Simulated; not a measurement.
# Ti2H: candidate structures

Which of 2 starting structures gives the lowest energy for Ti2H? Each is relaxed alike.

Computed with an electronic-structure code (DFT r2SCAN, scalar-relativistic, plane waves, PAW, unless a step's input says otherwise).

### Step 1. Starting point

Symmetry: Pn-3m, No. 224, cubic system. The conventional cell has a = 4.229 Å, b = 4.229 Å, c = 4.229 Å, α = 90.00°, β = 90.00°, γ = 90.00°. Around Ti (site symmetry -3m) lie 2 H at 1.83 Å. H (site symmetry -43m) has 4 Ti at 1.83 Å as nearest neighbours.

Coordinates:

```cif
data_structure
_symmetry_space_group_name_H-M 'Pn-3m:1'
_symmetry_Int_Tables_number 224
_cell_length_a 4.2292
_cell_length_b 4.2292
_cell_length_c 4.2292
_cell_angle_alpha 90.000
_cell_angle_beta 90.000
_cell_angle_gamma 90.000
_cell_volume 75.64
loop_
_atom_site_label
_atom_site_type_symbol
_atom_site_symmetry_multiplicity
_atom_site_Wyckoff_symbol
_atom_site_fract_x
_atom_site_fract_y
_atom_site_fract_z
_atom_site_occupancy
Ti1 Ti 4 c 0.25000 0.75000 0.25000 1
H1 H 2 a 0.00000 0.00000 0.00000 1
```

This is candidate A: structure listed in a database for this formula (Pn-3m, No. 224).

### Step 2. Quick check of gap, pressure and forces (candidate A)

input.yaml

```yaml
crystal:
  lattice:
    - [4.22919937, 0.0, 0.0]
    - [0.0, 4.22919937, 0.0]
    - [0.0, 0.0, 4.22919937]
  atoms:
    - { symbol: Ti, position: [0.25, 0.75, 0.25] }
    - { symbol: Ti, position: [0.75, 0.25, 0.25] }
    - { symbol: Ti, position: [0.25, 0.25, 0.75] }
    - { symbol: Ti, position: [0.75, 0.75, 0.75] }
    - { symbol: H, position: [0.0, 0.0, 0.0] }
    - { symbol: H, position: [0.5, 0.5, 0.5] }
basis:
  ecutwfc: 500
kpoints:
  mp_grid: { grid: [4, 4, 4] }
hamiltonian:
  xc: r2scan
scf:
  occupations: { method: gaussian, width: 0.1 }
  lower_state_search: "off"
output:
  forces: true
  stress: true
  eigenvalues: true
```

Run with:

```sh
> dft run input.yaml --threads 1 --pin off --max-ram 2560MiB --backend cpu --events-out ev --progress --plain --runs-dir out
```

Log (excerpt; [...] marks lines left out):

```text
Warning: RAYON_NUM_THREADS=1 ignored (pool sized by the plan → 1); use --threads N
[...]
Pseudopotentials: kind: paw
Pseudopotential: Ti, paw, valence charge 12, recommended cutoff 500 eV (meta_gga), Ti.paw
Pseudopotential: H, paw, valence charge 1, recommended cutoff 500 eV (meta_gga), H.paw
Functional definition: r2SCAN
[...]
Crystal: 6 atoms, lattice volume = 75.644 Å³
Basis set: ecut = 500 eV, 1935 PW (Γ), exchange–correlation on 128×128×128 points (64 copies of the dense FFT grid, shifted against one another)
Bands: 31, of which v1, the nominal top of the filled ones, is band 25 counted from 1 (24 counted from 0)
Symmetry: 48 space group operations
Space group: Pn-3m (ITA 224), of the structure as read, at distance tolerance 4.2e-5 Å
k-points: 10 of 64
[...]
SCF iter   1: F=-10050.724874 eV  HF=-10050.874974 eV  |F-HF|=1.50e-1  |Δ(HF+E_count)|=         —  Δρ=2.14e-2  dr2=3.18e-1  dr2_τ=5.55e-2  ethr=1.77e-3  ⟨swp⟩=4.4  Hψ=1252  notcnv=0
[...]
SCF iter   7: F=-10050.899496 eV  HF=-10050.899496 eV  |F-HF|=2.19e-8  |Δ(HF+E_count)|=   3.65e-7  Δρ=8.66e-6  dr2=5.54e-8  dr2_τ=1.42e-9  ethr=2.00e-10  ⟨swp⟩=7.3  Hψ=1172  notcnv=0
[...]
SCF converged after 7 iterations
Free energy (F): -10050.899496 eV
[...]
E sigma→0 (E₀):  -10050.886491 eV
Entropy (-TS):   -0.026009 eV (-4.335 meV/atom)
Fermi energy:    12.438519 eV
[...]
--- Forces (eV/Å), atoms counted from 1 ---
  atom   1  Ti     0.00000000     0.00000000     0.00000000
  atom   2  Ti     0.00000000    -0.00000000    -0.00000000
  atom   3  Ti     0.00000000     0.00000000    -0.00000000
  atom   4  Ti     0.00000000     0.00000000     0.00000000
  atom   5  H      0.00000000    -0.00000000     0.00000000
  atom   6  H      0.00000000     0.00000000    -0.00000000
[...]
--- Stress (GPa, compression-positive) ---
       -0.648887       0.000000       0.000000
        0.000000      -0.648887       0.000000
        0.000000       0.000000      -0.648887
  P = ⅓ Tr σ = -0.6489 GPa (-6.489 kbar)
--- Band table (eV; the first three rows and the last of 10) ---
[...]
```

It took 4.6 s on 1 thread of Arm Neoverse V1, shared host; peak memory 0.46 GiB.

From the probe: pressure -0.6 GPa, largest force 0.00 eV/Å, gap on this mesh none (metal). By this gap the next run takes a mesh of 10×10×10.

### Step 3. The relaxation (candidate A)

Edit input.yaml of step 2 so:

```diff
@@ -15,3 +15,3 @@
 kpoints:
-  mp_grid: { grid: [4, 4, 4] }
+  mp_grid: { grid: [10, 10, 10] }
 hamiltonian:
@@ -20,3 +20,2 @@
   occupations: { method: gaussian, width: 0.1 }
-  lower_state_search: "off"
 output:
@@ -25 +24,6 @@
   eigenvalues: true
+relax:
+  adjacent_minimum: "off"
+  f_tol: 0.01
+  max_steps: 80
+  cell: { stress_tol: 0.05 }
```

Run with:

```sh
> dft run input.yaml --threads 1 --pin off --max-ram 2560MiB --backend cpu --events-out ev --progress --plain --runs-dir out
```

Log (excerpt; [...] marks lines left out):

```text
Warning: RAYON_NUM_THREADS=1 ignored (pool sized by the plan → 1); use --threads N
[...]
Pseudopotentials: kind: paw
Pseudopotential: Ti, paw, valence charge 12, recommended cutoff 500 eV (meta_gga), Ti.paw
Pseudopotential: H, paw, valence charge 1, recommended cutoff 500 eV (meta_gga), H.paw
Functional definition: r2SCAN
[...]
Crystal: 6 atoms, lattice volume = 75.644 Å³
Basis set: ecut = 500 eV, 1935 PW (Γ), exchange–correlation on 128×128×128 points (64 copies of the dense FFT grid, shifted against one another)
Bands: 31, of which v1, the nominal top of the filled ones, is band 25 counted from 1 (24 counted from 0)
Symmetry: 48 space group operations
Space group: Pn-3m (ITA 224), of the structure as read, at distance tolerance 4.2e-5 Å
k-points: 56 of 1000
[...]
--- Stress (GPa, compression-positive) ---
       -0.001419       0.000000      -0.000000
        0.000000      -0.001419       0.000000
       -0.000000       0.000000      -0.001419
  P = ⅓ Tr σ = -0.0014 GPa (-0.014 kbar)
--- Band table (eV; the first three rows and the last of 56) ---
[...]
--- Relaxed structure (3 steps of the walk, 3 accepted, 1 SCFs on fresh bases) ---
  F+E_penalty+E_count = -10050.85747341 eV   max|allowed force component| = 4.999e-19 eV/Å   (the final SCF, on the basis selected at the relaxed cell)
  cell:  # Å, volume = 75.4622 Å³
    - [4.22580934943939, -3.7365047098137777e-35, 3.209883240645393e-35]
    - [-6.018531076210112e-36, 4.22580934943939, 0.0]
    - [3.209883240645393e-35, 0.0, 4.22580934943939]
  atoms:
    - { symbol: Ti, position: [0.25, 0.75, 0.25] }
    - { symbol: Ti, position: [0.75, 0.25, 0.25] }
    - { symbol: Ti, position: [0.25, 0.25, 0.75] }
    - { symbol: Ti, position: [0.75, 0.75, 0.75] }
    - { symbol: H, position: [3.570078060400156e-37, -8.495612228680612e-36, -3.227739692757113e-36] }
    - { symbol: H, position: [0.5, 0.5, 0.5] }
```

It took 67 s on 1 thread of Arm Neoverse V1, shared host; peak memory 0.56 GiB.

Relaxation path:

```csv
step,energy from step 1 (eV/cell),largest force component (eV/Å),pressure (GPa),volume (Å³)
1,0.0000,0.0000,-0.30,75.64
2,-0.0002,0.0000,0.30,75.28
3,-0.0003,0.0000,0.00,75.46
4,-0.0002,0.0000,0.00,75.46
```

Step 1 is the start. Step 4 repeats the geometry before it on a plane-wave basis chosen anew for that cell, so its energy need not be comparable with the rows above.

|  | before | after | change |
| --- | --- | --- | --- |
| a (Å) | 4.229 | 4.226 | -0.1 % |
| b (Å) | 4.229 | 4.226 | -0.1 % |
| c (Å) | 4.229 | 4.226 | -0.1 % |
| volume (Å³/atom) | 12.61 | 12.58 | -0.2 % |
| shortest distance (Å) | 1.831 | 1.830 | -0.1 % |
| space group (0.01 Å) | Pn-3m | Pn-3m | same |

Forces and stress were held to the start's 48 operations: a distortion of lower symmetry was not tested.

### Step 4. A further run, with the input changed

input.yaml

```yaml
crystal:
  lattice:
    - [4.2258093494, 0.0, 0.0]
    - [0.0, 4.2258093494, 0.0]
    - [0.0, 0.0, 4.2258093494]
  atoms:
    - { symbol: Ti, position: [0.25, 0.75, 0.25] }
    - { symbol: Ti, position: [0.75, 0.25, 0.25] }
    - { symbol: Ti, position: [0.25, 0.25, 0.75] }
    - { symbol: Ti, position: [0.75, 0.75, 0.75] }
    - { symbol: H, position: [0.0, 0.0, 0.0] }
    - { symbol: H, position: [0.5, 0.5, 0.5] }
basis:
  ecutwfc: 500
kpoints:
  mp_grid: { grid: [10, 10, 10] }
hamiltonian:
  xcs: r2scan
scf:
  occupations: { method: gaussian, width: 0.1 }
  max_iter: 80
output:
  forces: true
  eigenvalues: true
  stress: true
```

Run with:

```sh
> dft run input.yaml --threads 1 --pin off --max-ram 2560MiB --backend cpu --events-out ev --progress --plain --runs-dir out
```

Log:

```text
Error: YAML parse error: error: line 18 column 3: unknown field `xcs`, expected one of xc, dispersion, noncollinear_xc, pseudopotentials, hubbard, deformation_potential_offset, integrals
  --> <input>:18:3
   |
16 |   mp_grid: { grid: [10, 10, 10] }
17 | hamiltonian:
18 |   xcs: r2scan
   |   ^ unknown field `xcs`, expected one of xc, dispersion, noncollinear_xc, pseudopotentials, hubbard, deformation_potential_offset, integrals
19 | scf:
20 |   occupations: { method: gaussian, width: 0.1 }
   |
```

It took 0.02 s on 1 thread of Arm Neoverse V1, shared host; peak memory 0.021 GiB.

### Step 5. Reading the log

Nothing was computed: the input was turned down at the start. The line that matters: «line 18 column 3: unknown field `xcs`, expected one of xc, dispersion, noncollinear_xc, pseudopotentials, hubbard, deformation_potential_offset, ...»

In the input, hamiltonian.xcs is r2scan. The parser met a name that isn't among its keywords: a slip in spelling.

Remedy: spell the key as the program lists it.

### Step 6. Candidate B: fluorite type (Fm-3m, No. 225)

Symmetry: Fm-3m, No. 225, cubic system. Conventional cell: a = 5.311 Å, b = 5.311 Å, c = 5.311 Å, α = 90.00°, β = 90.00°, γ = 90.00°. Ti (site symmetry -43m) has 4 H at 2.30 Å as nearest neighbours. H (site symmetry m-3m) has 8 Ti at 2.30 Å as nearest neighbours.

```cif
data_structure
_symmetry_space_group_name_H-M 'Fm-3m'
_symmetry_Int_Tables_number 225
_cell_length_a 5.3114
_cell_length_b 5.3114
_cell_length_c 5.3114
_cell_angle_alpha 90.000
_cell_angle_beta 90.000
_cell_angle_gamma 90.000
_cell_volume 149.84
loop_
_atom_site_label
_atom_site_type_symbol
_atom_site_symmetry_multiplicity
_atom_site_Wyckoff_symbol
_atom_site_fract_x
_atom_site_fract_y
_atom_site_fract_z
_atom_site_occupancy
Ti1 Ti 8 c 0.25000 0.75000 0.75000 1
H1 H 4 a 0.00000 0.00000 0.00000 1
```

### Step 7. Probe: one point at the start (candidate B)

input.yaml

```yaml
crystal:
  lattice:
    - [0.0, 2.6556815337, 2.6556815337]
    - [2.6556815337, 0.0, 2.6556815337]
    - [2.6556815337, 2.6556815337, 0.0]
  atoms:
    - { symbol: Ti, position: [0.25, 0.25, 0.25] }
    - { symbol: Ti, position: [0.75, 0.75, 0.75] }
    - { symbol: H, position: [0.0, 0.0, 0.0] }
basis:
  ecutwfc: 500
kpoints:
  mp_grid: { grid: [6, 6, 6] }
hamiltonian:
  xc: r2scan
scf:
  occupations: { method: gaussian, width: 0.1 }
  lower_state_search: "off"
output:
  forces: true
  stress: true
  eigenvalues: true
```

Run with:

```sh
> dft run input.yaml --threads 1 --pin off --max-ram 2560MiB --backend cpu --events-out ev --progress --plain --runs-dir out
```

Log (excerpt; [...] marks lines left out):

```text
Warning: RAYON_NUM_THREADS=1 ignored (pool sized by the plan → 1); use --threads N
[...]
Pseudopotentials: kind: paw
Pseudopotential: Ti, paw, valence charge 12, recommended cutoff 500 eV (meta_gga), Ti.paw
Pseudopotential: H, paw, valence charge 1, recommended cutoff 500 eV (meta_gga), H.paw
Functional definition: r2SCAN
[...]
Crystal: 3 atoms, lattice volume = 37.459 Å³
Basis set: ecut = 500 eV, 941 PW (Γ), exchange–correlation on 120×120×120 points (64 copies of the dense FFT grid, shifted against one another)
Bands: 17, of which v1, the nominal top of the filled ones, is band 13 counted from 1 (12 counted from 0)
Symmetry: 48 space group operations
Space group: Fm-3m (ITA 225), of the structure as read, at distance tolerance 3.3e-5 Å
k-points: 16 of 216
[...]
SCF iter   7: F=-5023.407685 eV  HF=-5023.407685 eV  |F-HF|=1.97e-9  |Δ(HF+E_count)|=   5.10e-8  Δρ=3.54e-6  dr2=3.44e-9  dr2_τ=1.01e-10  ethr=4.00e-10  ⟨swp⟩=4.9  Hψ=863  notcnv=0
[...]
SCF converged after 7 iterations
Free energy (F): -5023.407685 eV
[...]
E sigma→0 (E₀):  -5023.397796 eV
Entropy (-TS):   -0.019779 eV (-6.593 meV/atom)
Fermi energy:    12.758196 eV
[...]
--- Forces (eV/Å), atoms counted from 1 ---
  atom   1  Ti    -0.00000000    -0.00000000     0.00000000
  atom   2  Ti     0.00000000    -0.00000000     0.00000000
  atom   3  H     -0.00000000     0.00000000     0.00000000
[...]
--- Stress (GPa, compression-positive) ---
       -2.161225       0.000000       0.000000
        0.000000      -2.161225       0.000000
        0.000000       0.000000      -2.161225
  P = ⅓ Tr σ = -2.1612 GPa (-21.612 kbar)
--- Band table (eV; the first three rows and the last of 16) ---
  k-point 0: bands = ["-46.0594", "-45.7005", "-21.4537", "-21.4537", "-21.4537", "-20.8246", "-20.8246", "-20.8246", "4.1250", "11.2822", "11.2822", "11.3740", "11.3740", "11.3740", "15.3004", "16.9641", "16.9641"]
[...]
```

Run time: 2.5 s. Hardware: 1 thread of Arm Neoverse V1, shared host; peak memory 0.38 GiB.

Read-out: pressure -2.2 GPa, largest force 0.00 eV/Å, gap on this mesh none (metal). By this gap the next run takes a mesh of 16×16×16.

(Part 1 of 2 ends here.)
